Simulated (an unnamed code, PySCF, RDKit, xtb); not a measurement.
# Which structure has the formula GeSiNH2F3?, part 2 of 2

Task: start from the formula GeSiNH2F3, draw up candidate structures, narrow them down in stages, and characterise the one that lies lowest at 298.15 K.

xtb, the unnamed code and PySCF; isolated molecules. Earlier steps stand in the parts before.

### Step 11. c952a at MP2/def2-TZVPP

input.yaml

```yaml
crystal:
  periodic: [false, false, false]
  atoms:
    - {symbol: F, position_ang: [0.479094, 2.251103, 0.814130]}
    - {symbol: F, position_ang: [2.073235, 0.288700, 0.522366]}
    - {symbol: F, position_ang: [-0.341290, -0.142092, 1.327082]}
    - {symbol: Ge, position_ang: [-1.457389, -0.590495, -1.770349]}
    - {symbol: N, position_ang: [-0.016539, 0.505150, -1.250120]}
    - {symbol: Si, position_ang: [0.551675, 0.729883, 0.341923]}
    - {symbol: H, position_ang: [0.464177, 1.007425, -1.990991]}
    - {symbol: H, position_ang: [-1.253998, -0.193950, -3.324931]}
basis:
  gaussian:
    orbitals: def2-TZVPP
correlation:
  method: mp2
  frozen_orbitals: {Ge: 9, Si: 5, F: 1, "N": 1, H: 0}
```

Command:

```
$ dft run input.yaml --threads 2 --pin off --max-ram 4350MiB --events-out events.jsonl --progress --plain --runs-dir runs
```

What it wrote (excerpt; [...] marks lines left out):

```text
Warning: RAYON_NUM_THREADS=2 ignored (pool sized by the plan → 2); use --threads N
Functional definition: HF
  name "HF"
[...]
1539 factors; integrals over basis functions are off by at most 8.5e-4 eV
[...]
mean field -73978.43554439 eV, -2718.6573618718 hartree, gradient 5.1e-6 eV, S^2 0.000000; 0 other end points of the search recorded, 0 dependent functions left out
18 core orbitals not correlated: weight in the atoms' cores, before any rotation towards them, 1.000 or more for the frozen orbitals, at most 0.000 for the correlated occupied ones
reference -73978.43554439 eV, -2718.6573618718 hartree; 23, 23 occupied and 201, 201 virtual orbitals, 1539 factors
second order -35.24327079 eV of doubles, -0.00000000 eV of singles
Total energy: -74013.67881519 eV, -2719.9525281847 hartree
```

It took 6.3 s on 2 threads of Intel Xeon 6975P-C (Granite Rapids), shared host; peak memory 0.65 GiB.

### Step 12. c170a at CCSD(T)/def2-SVP

input.yaml

```yaml
crystal:
  periodic: [false, false, false]
  atoms:
    - {symbol: F, position_ang: [-0.469012, 1.687764, 1.202036]}
    - {symbol: F, position_ang: [-1.307757, 1.215934, -1.858891]}
    - {symbol: F, position_ang: [-0.109490, -0.987051, -2.421203]}
    - {symbol: Ge, position_ang: [1.282523, 1.656250, 0.886538]}
    - {symbol: N, position_ang: [1.063329, 0.573279, -0.605453]}
    - {symbol: Si, position_ang: [-0.458563, 0.019009, -1.216023]}
    - {symbol: H, position_ang: [1.891293, 0.330837, -1.145234]}
    - {symbol: H, position_ang: [-1.285799, -0.680685, -0.226865]}
basis:
  gaussian: {orbitals: def2-SVP}
correlation: {method: ccsd_t, frozen_orbitals: {Ge: 9, Si: 5, F: 1, "N": 1, H: 0}}
```

Command:

```
$ dft run input.yaml --threads 2 --pin off --max-ram 4350MiB --events-out events.jsonl --progress --plain --runs-dir runs
```

What it wrote (excerpt; [...] marks lines left out):

```text
Warning: RAYON_NUM_THREADS=2 ignored (pool sized by the plan → 2); use --threads N
Functional definition: HF
  name "HF"
[...]
1110 factors; integrals over basis functions are off by at most 9.9e-4 eV
[...]
mean field -73955.32331548 eV, -2717.8080031251 hartree, gradient 1.2e-6 eV, S^2 0.000000; 0 other end points of the search recorded, 0 dependent functions left out
18 core orbitals not correlated: weight in the atoms' cores, before any rotation towards them, 1.000 or more for the frozen orbitals, at most 0.000 for the correlated occupied ones
reference -73955.32331548 eV, -2717.8080031251 hartree; 23, 23 occupied and 75, 75 virtual orbitals, 1110 factors
second order -27.75883077 eV of doubles, -0.00000000 eV of singles
cycle   1  -27.36780020 eV  change    3.9e-1 eV  update   1.3e-1
[...]
cycle  10  -28.20585082 eV  change   -4.4e-5 eV  update   2.7e-5
perturbative correction -0.62312773 eV, -0.0228995216 hartree
Total energy: -73984.15229402 eV, -2718.8674485457 hartree
```

Wall time 13 s (2 threads of Intel Xeon 6975P-C (Granite Rapids), shared host); peak memory 0.62 GiB.

### Step 13. Free energies and the winner

Energies in kcal/mol from c952a; G adds the thermal terms to the CCSD(T)/def2-SVP + MP2/def2-TZVPP - MP2/def2-SVP energy. The columns left of the relaxed level are at the tight-binding geometries.

```csv
label,SMILES,spin,GFN2-xTB,HF/STO-3G,r2SCAN-D4/def2-SVP,B3LYP/6-31G*,HF/def2-SVP,MP2/def2-SVP,CCSD(T)/def2-SVP + MP2/def2-TZVPP - MP2/def2-SVP,G,share at equilibrium,T1
c952a,[F][Si]([F])([F])[NH][GeH] ‡,singlet,0.0,0.0,0.0,0.0,0.0,0.0,0.0,0.0,100.0 %,0.013
c102a,[F][Ge][NH][SiH]([F])[F] ‡,singlet,-22.6,-2.8,3.5,4.0,4.9,3.3,6.0,5.9,< 0.1 %,0.014
c170a,[F][Ge][NH][SiH]([F])[F] ‡,singlet,-21.5,-5.3,3.4,3.8,4.4,2.7,5.9,6.2,< 0.1 %,0.014
```

‡ marks the bonded skeleton alone, with all bonds drawn single: no Lewis structure was assigned that passes a check against the bond lengths.

Lowest found: c952a, `[F][Si]([F])([F])[NH][GeH]` ‡, a singlet of point group Cs. Bond lengths: Ge4–N5 1.883 Å, F1–Si6 1.594 Å, F2–Si6 1.594 Å, F3–Si6 1.590 Å, N5–Si6 1.705 Å, N5–H7 1.016 Å, Ge4–H8 1.617 Å. Angles: Ge4–N5–Si6 126.1°, F1–Si6–F2 105.9°, F1–Si6–F3 108.3°, F1–Si6–N5 112.8°, F2–Si6–F3 108.3°, F2–Si6–N5 112.8°, F3–Si6–N5 108.6°, Ge4–N5–H7 116.6°, Si6–N5–H7 117.3°, N5–Ge4–H8 91.5°.

```xyz
8

F     0.4791    2.2511    0.8141
F     2.0732    0.2887    0.5224
F    -0.3413   -0.1421    1.3271
Ge   -1.4574   -0.5905   -1.7703
N    -0.0165    0.5051   -1.2501
Si    0.5517    0.7299    0.3419
H     0.4642    1.0074   -1.9910
H    -1.2540   -0.1940   -3.3249
```

‡ marks the bonded skeleton alone, with all bonds drawn single: no Lewis structure was assigned that passes a check against the bond lengths.

### Step 14. Density, orbitals and dipole (PBE0/def2-SVPD)

input.yaml

```yaml
crystal:
  periodic: [false, false, false]
  atoms:
    - {symbol: F, position_ang: [0.479094, 2.251103, 0.814130]}
    - {symbol: F, position_ang: [2.073235, 0.288700, 0.522366]}
    - {symbol: F, position_ang: [-0.341290, -0.142092, 1.327082]}
    - {symbol: Ge, position_ang: [-1.457389, -0.590495, -1.770349]}
    - {symbol: N, position_ang: [-0.016539, 0.505150, -1.250120]}
    - {symbol: Si, position_ang: [0.551675, 0.729883, 0.341923]}
    - {symbol: H, position_ang: [0.464177, 1.007425, -1.990991]}
    - {symbol: H, position_ang: [-1.253998, -0.193950, -3.324931]}
basis:
  gaussian: {orbitals: def2-SVPD}
hamiltonian: {xc: pbe0}
output: {forces: true, orbitals: {seedname: orbitals}}
```

Command:

```
$ dft run input.yaml --threads 2 --pin off --max-ram 4350MiB --events-out events.jsonl --progress --plain --runs-dir runs
```

What it wrote (excerpt; [...] marks lines left out):

```text
Warning: RAYON_NUM_THREADS=2 ignored (pool sized by the plan → 2); use --threads N
Functional definition: PBE0
  name "PBE0"
[...]
1614 factors; integrals over basis functions are off by at most 1.2e-3 eV
[...]
mean field -74038.54959876 eV, -2720.8665126229 hartree, gradient 2.6e-5 eV, S^2 0.000000; 0 other end points of the search recorded, 0 dependent functions left out
[...]
Atom 3 at    -1.457389    -0.590495    -1.770349 Å, force     0.233104     0.206378    -0.116472 eV/Å
Atom 4 at    -0.016539     0.505150    -1.250120 Å, force    -0.161792    -0.141243     0.067675 eV/Å
Atom 5 at     0.551675     0.729883     0.341923 Å, force    -0.272967    -0.082693    -0.929021 eV/Å
Atom 6 at     0.464177     1.007425    -1.990991 Å, force     0.004930    -0.006705     0.065284 eV/Å
Atom 7 at    -1.253998    -0.193950    -3.324931 Å, force    -0.020261    -0.044548     0.193272 eV/Å
Dipole moment:    -0.122957    -0.026509    -0.492069 e Å
```

Run time: 4.5 s. Hardware: 2 threads of Intel Xeon 6975P-C (Granite Rapids), shared host; peak memory 0.51 GiB.

### Step 15. Frequencies after a tight-binding relaxation (GFN2-xTB)

start.xyz

```xyz
8
c952a
F      0.479094     2.251103     0.814130
F      2.073235     0.288700     0.522366
F     -0.341290    -0.142092     1.327082
Ge    -1.457389    -0.590495    -1.770349
N     -0.016539     0.505150    -1.250120
Si     0.551675     0.729883     0.341923
H      0.464177     1.007425    -1.990991
H     -1.253998    -0.193950    -3.324931
```

Command:

```
$ xtb start.xyz --gfn 2 --ohess tight
```

What it wrote (excerpt; [...] marks lines left out):

```text
[...]
         ::                     SUMMARY                     ::
         :::::::::::::::::::::::::::::::::::::::::::::::::::::
         :: total energy             -22.023359156185 Eh    ::
         :: gradient norm              0.000267270311 Eh/a0 ::
         :: HOMO-LUMO gap              3.343246113209 eV    ::
         ::.................................................::
         :: SCC energy               -22.112100728083 Eh    ::
         :: -> isotropic ES            0.048836474348 Eh    ::
         :: -> anisotropic ES         -0.000548894540 Eh    ::
         :: -> anisotropic XC         -0.003294453468 Eh    ::
         :: -> dispersion             -0.005958707104 Eh    ::
         :: repulsion energy           0.088741571898 Eh    ::
         :: add. restraining           0.000000000000 Eh    ::
         :: total charge              -0.000000000000 e     ::
         :::::::::::::::::::::::::::::::::::::::::::::::::::::
[...]
          | TOTAL ENERGY              -22.023359156185 Eh   |
          | TOTAL ENTHALPY            -21.984710076183 Eh   |
          | TOTAL FREE ENERGY         -22.028592422338 Eh   |
          | GRADIENT NORM               0.000267316894 Eh/α |
[...]
```

### Step 16. Electronic excitations (TD-CAM-B3LYP/def2-SVPD)

An in-house driver calls PySCF's response routines at TD-CAM-B3LYP/def2-SVPD; it has no typed input.

What it wrote:

```text
coarse grid: 39792 points
cycle   1  E = -2721.5050203001  dE = -1.872e-01  |g| = 8.964e-01  |ddm| = 3.737e+00
cycle   2  E = -2721.4665408628  dE =  3.848e-02  |g| = 1.072e+00  |ddm| = 2.036e+00
cycle   3  E = -2721.6413244204  dE = -1.748e-01  |g| = 5.050e-02  |ddm| = 8.445e-01
cycle   4  E = -2721.6417474540  dE = -4.230e-04  |g| = 2.117e-02  |ddm| = 9.816e-02
cycle   5  E = -2721.6418077552  dE = -6.030e-05  |g| = 7.168e-03  |ddm| = 2.718e-02
cycle   6  E = -2721.6418166889  dE = -8.934e-06  |g| = 2.949e-03  |ddm| = 1.109e-02
final grid: 81512 points
cycle   7  E = -2721.6418759353  dE =  1.660e-06  |g| = 4.154e-03  |ddm| = 5.868e-03
cycle   8  E = -2721.6418719280  dE =  4.007e-06  |g| = 6.074e-03  |ddm| = 7.715e-03
cycle   9  E = -2721.6418794191  dE = -7.491e-06  |g| = 8.982e-05  |ddm| = 4.588e-03
cycle  10  E = -2721.6418794207  dE = -1.598e-09  |g| = 2.993e-05  |ddm| = 1.200e-04
cycle  11  E = -2721.6418794210  dE = -2.819e-10  |g| = 1.147e-05  |ddm| = 8.072e-05
converged SCF energy = -2721.6418794210

Static polarisability (au): isotropic 62.242, principal 50.482 60.241 76.003

Singlet excitations
state   eV       nm        f      main configurations
  1   3.3404    371.2   0.01587   H->L 0.99
  2   5.8582    211.6   0.02403   H-1->L 0.72, H->L+1 0.23
  3   6.1187    202.6   0.18666   H->L+1 0.67, H-1->L 0.24
  4   6.3003    196.8   0.02453   H-2->L 0.98
  5   6.6813    185.6   0.16463   H->L+2 0.95
  6   7.4683    166.0   0.03148   H-1->L+1 0.94
  7   8.0207    154.6   0.15771   H->L+3 0.71, H->L+5 0.14, H->L+4 0.11
  8   8.2275    150.7   0.00480   H->L+5 0.46, H->L+3 0.19, H->L+4 0.19

Triplet excitations (Tamm-Dancoff, eV): 2.2344 4.7060 5.0358
```

The roots found:

```csv
excited state,energy (eV),strength
1,3.340,0.0159
2,5.858,0.0240
3,6.119,0.1867
4,6.300,0.0245
5,6.681,0.1646
6,7.468,0.0315
7,8.021,0.1577
8,8.227,0.0048
```

### Step 17. NMR shieldings (GIAO PBE0/pcSseg-1)

An in-house driver calls PySCF's response routines at GIAO PBE0/pcSseg-1; it has no typed input.

What it wrote:

```text
coarse grid: 39792 points
cycle   1  E = -2721.0521664480  dE = -1.853e-01  |g| = 1.186e+00  |ddm| = 2.891e+00
cycle   2  E = -2720.9045008609  dE =  1.477e-01  |g| = 1.501e+00  |ddm| = 1.418e+00
cycle   3  E = -2721.2066637476  dE = -3.022e-01  |g| = 1.604e-01  |ddm| = 8.863e-01
cycle   4  E = -2721.2105812726  dE = -3.918e-03  |g| = 8.764e-02  |ddm| = 1.589e-01
cycle   5  E = -2721.2121017832  dE = -1.521e-03  |g| = 2.004e-02  |ddm| = 5.888e-02
cycle   6  E = -2721.2121542774  dE = -5.249e-05  |g| = 3.330e-03  |ddm| = 1.087e-02
cycle   7  E = -2721.2121555789  dE = -1.302e-06  |g| = 7.495e-04  |ddm| = 3.034e-03
final grid: 81512 points
cycle   8  E = -2721.2121946098  dE =  9.004e-10  |g| = 9.086e-04  |ddm| = 1.643e-03
cycle   9  E = -2721.2121943839  dE =  2.259e-07  |g| = 1.446e-03  |ddm| = 1.636e-03
cycle  10  E = -2721.2121947585  dE = -3.746e-07  |g| = 1.620e-04  |ddm| = 9.486e-04
cycle  11  E = -2721.2121947635  dE = -5.049e-09  |g| = 3.262e-05  |ddm| = 1.335e-04
cycle  12  E = -2721.2121947637  dE = -1.983e-10  |g| = 4.373e-06  |ddm| = 2.388e-05
converged SCF energy = -2721.2121947637

GIAO shielding tensors (ppm)
atom      isotropic    diamagn.    paramagn.     s11        s22        s33       span
  0 F      325.502     468.134    -142.631    279.644    294.185    402.678    123.034
  1 F      325.477     468.898    -143.420    279.608    294.174    402.650    123.043
  2 F      344.018     469.619    -125.601    292.650    321.309    418.094    125.444
  3 Ge     505.106    2753.537   -2248.431   -993.815   1111.005   1398.129   2391.944
  4 N       90.739     327.950    -237.211    -99.232    123.909    247.538    346.771
  5 Si     428.535     878.236    -449.702    414.686    421.297    449.622     34.936
  6 H       24.180      31.073      -6.893     18.274     23.622     30.645     12.370
  7 H       22.552      27.051      -4.498     17.108     19.229     31.319     14.211
```

Isotropic shieldings (absolute, not shifts):

```csv
atoms,shielding (ppm)
F1,325.5
F2,325.5
F3,344.0
Ge4,505.1
N5,90.7
Si6,428.5
H7,24.18
H8,22.55
```

### Step 18. The cation at the same geometry (PBE0/def2-SVPD)

Changes to input.yaml since step 14:

```diff
@@ -7,3 +7,3 @@
     - {symbol: Ge, position_ang: [-1.457389, -0.590495, -1.770349]}
-    - {symbol: N, position_ang: [-0.016539, 0.505150, -1.250120]}
+    - {symbol: "N", position_ang: [-0.016539, 0.505150, -1.250120]}
     - {symbol: Si, position_ang: [0.551675, 0.729883, 0.341923]}
@@ -12,4 +12,9 @@
 basis:
-  gaussian: {orbitals: def2-SVPD}
-hamiltonian: {xc: pbe0}
-output: {forces: true, orbitals: {seedname: orbitals}}
+  gaussian:
+    orbitals: def2-SVPD
+hamiltonian:
+  xc: {name: PBE0}
+magnetization:
+  spin_polarized: true
+  initial_magnetization: 1
+total_charge: 1
```

Command:

```
$ dft run input.yaml --threads 2 --pin off --max-ram 4350MiB --events-out events.jsonl --progress --plain --runs-dir runs
```

What it wrote (excerpt; [...] marks lines left out):

```text
Warning: RAYON_NUM_THREADS=2 ignored (pool sized by the plan → 2); use --threads N
Functional definition: PBE0
  name "PBE0"
[...]
1614 factors; integrals over basis functions are off by at most 1.2e-3 eV
[...]
mean field -74028.93489353 eV, -2720.5131787230 hartree, gradient 4.8e-5 eV, S^2 0.760961; 0 other end points of the search recorded, 0 dependent functions left out
reference -74028.93493355 eV, -2720.5131801937 hartree; 41, 40 occupied and 126, 127 virtual orbitals, 1614 factors
Total energy: -74028.93493355 eV, -2720.5131801937 hartree
```

It took 6.6 s on 2 threads of Intel Xeon 6975P-C (Granite Rapids), shared host; peak memory 0.72 GiB.

Difference from the parent: 9.61 eV.

### Step 19. The anion at the same geometry (PBE0/def2-SVPD)

input.yaml

```yaml
crystal:
  periodic: [false, false, false]
  atoms:
    - {symbol: F, position_ang: [0.479094, 2.251103, 0.814130]}
    - {symbol: F, position_ang: [2.073235, 0.288700, 0.522366]}
    - {symbol: F, position_ang: [-0.341290, -0.142092, 1.327082]}
    - {symbol: Ge, position_ang: [-1.457389, -0.590495, -1.770349]}
    - {symbol: N, position_ang: [-0.016539, 0.505150, -1.250120]}
    - {symbol: Si, position_ang: [0.551675, 0.729883, 0.341923]}
    - {symbol: H, position_ang: [0.464177, 1.007425, -1.990991]}
    - {symbol: H, position_ang: [-1.253998, -0.193950, -3.324931]}
basis:
  gaussian: {orbitals: def2-SVPD}
total_charge: -1
magnetization: {spin_polarized: true, initial_magnetization: 1}
hamiltonian: {xc: {name: PBE0}}
scf: {lower_state_search: "off"}
```

Command:

```
$ dft run input.yaml --threads 2 --pin off --max-ram 4350MiB --events-out events.jsonl --progress --plain --runs-dir runs
```

What it wrote (excerpt; [...] marks lines left out):

```text
Warning: RAYON_NUM_THREADS=2 ignored (pool sized by the plan → 2); use --threads N
Functional definition: PBE0
  name "PBE0"
[...]
1614 factors; integrals over basis functions are off by at most 1.2e-3 eV
[...]
mean field -74039.27802871 eV, -2720.8932819301 hartree, gradient 5.8e-6 eV, S^2 0.755508; 0 other end points of the search recorded, 0 dependent functions left out
reference -74039.27806554 eV, -2720.8932832834 hartree; 42, 41 occupied and 125, 126 virtual orbitals, 1614 factors
Total energy: -74039.27806554 eV, -2720.8932832834 hartree
Checks for a lower state left out: stability, starts, cluster_reference, orbital_swaps, neighbouring_geometries, increment
```

Run time: 4.2 s. Hardware: 2 threads of Intel Xeon 6975P-C (Granite Rapids), shared host; peak memory 0.56 GiB.

Parent less the species with the added electron: 0.73 eV.

### Step 20. The triplet at the same geometry (PBE0/def2-SVPD)

input.yaml

```yaml
crystal:
  periodic: [false, false, false]
  atoms:
    - symbol: F
      position_ang: [0.479094, 2.251103, 0.814130]
    - symbol: F
      position_ang: [2.073235, 0.288700, 0.522366]
    - symbol: F
      position_ang: [-0.341290, -0.142092, 1.327082]
    - symbol: Ge
      position_ang: [-1.457389, -0.590495, -1.770349]
    - symbol: N
      position_ang: [-0.016539, 0.505150, -1.250120]
    - symbol: Si
      position_ang: [0.551675, 0.729883, 0.341923]
    - symbol: H
      position_ang: [0.464177, 1.007425, -1.990991]
    - symbol: H
      position_ang: [-1.253998, -0.193950, -3.324931]
basis:
  gaussian: {orbitals: def2-SVPD}
magnetization: {spin_polarized: true, initial_magnetization: 2}
hamiltonian: {xc: {name: PBE0}}
```

Command:

```
$ dft run input.yaml --threads 2 --pin off --max-ram 4350MiB --events-out events.jsonl --progress --plain --runs-dir runs
```

What it wrote (excerpt; [...] marks lines left out):

```text
Warning: RAYON_NUM_THREADS=2 ignored (pool sized by the plan → 2); use --threads N
Functional definition: PBE0
  name "PBE0"
[...]
1614 factors; integrals over basis functions are off by at most 1.2e-3 eV
[...]
mean field -74036.27430459 eV, -2720.7828971045 hartree, gradient 1.7e-5 eV, S^2 2.004204; 0 other end points of the search recorded, 0 dependent functions left out
reference -74036.27434241 eV, -2720.7828984943 hartree; 42, 40 occupied and 125, 127 virtual orbitals, 1614 factors
Total energy: -74036.27434241 eV, -2720.7828984943 hartree
```

Run time: 6.9 s. Hardware: 2 threads of Intel Xeon 6975P-C (Granite Rapids), shared host; peak memory 0.73 GiB.

It lies 2.28 eV above the singlet.

### Step 21. Summary of results

The summary covers parts 1 to 2.

| quantity | value |
| --- | --- |
| lowest structure found | [F][Si]([F])([F])[NH][GeH] ‡, singlet, Cs |
| next finalist | [F][Ge][NH][SiH]([F])[F] ‡, singlet, 5.9 kcal/mol higher in G |
| share at equilibrium, among the finalists | 100.0 % |
| funnel | 92 starts, 51 minima at GFN2-xTB, 12 screening runs, 2 rescued, 5 relaxed, 3 ranked |
| harmonic wavenumbers, lowest and highest (B3LYP/6-31G*) | 31 and 3567 cm⁻¹ |
| rotational constants, same geometry | 0.1323, 0.02898, 0.02876 cm⁻¹ |
| dipole moment (PBE0/def2-SVPD) | 2.44 D |
| HOMO energy (PBE0/def2-SVPD) | -7.33 eV |
| LUMO energy (PBE0/def2-SVPD) | -2.63 eV |
| HOMO–LUMO gap (PBE0/def2-SVPD) | 4.70 eV |
| lowest excitation (TD-CAM-B3LYP/def2-SVPD) | 3.34 eV (f = 0.016) |
| strongest of the states computed, same level | 6.12 eV (f = 0.187) |
| lowest triplet excitation, same level, Tamm-Dancoff | 2.23 eV |
| vertical ionisation energy | 9.61 eV |
| vertical electron affinity | 0.73 eV |
| vertical triplet less singlet | +2.28 eV |

What this shows: `[F][Si]([F])([F])[NH][GeH]` ‡ comes out lowest. Among the finalists first place is clear (5.9 kcal/mol); structures outside the list aren't covered. r2SCAN-D4/def2-SVP, B3LYP/6-31G*, HF/def2-SVP and MP2/def2-SVP already put its bonding pattern lowest among the structures in one piece; GFN2-xTB favours the singlet [F][Ge][NH][SiH]([F])[F] ‡; HF/STO-3G favours the singlet [F][Ge][NH][SiH]([F])[F] ‡ (c558a, not a finalist). 3 minima inside the window were never screened. The search is not exhaustive (a finite list of starts, one conformer a finalist), so a lower isomer can't be ruled out. Patterns outside the rules of the enumeration were met only by chance.

‡ marks the bonded skeleton alone, with all bonds drawn single: no Lewis structure was assigned that passes a check against the bond lengths.
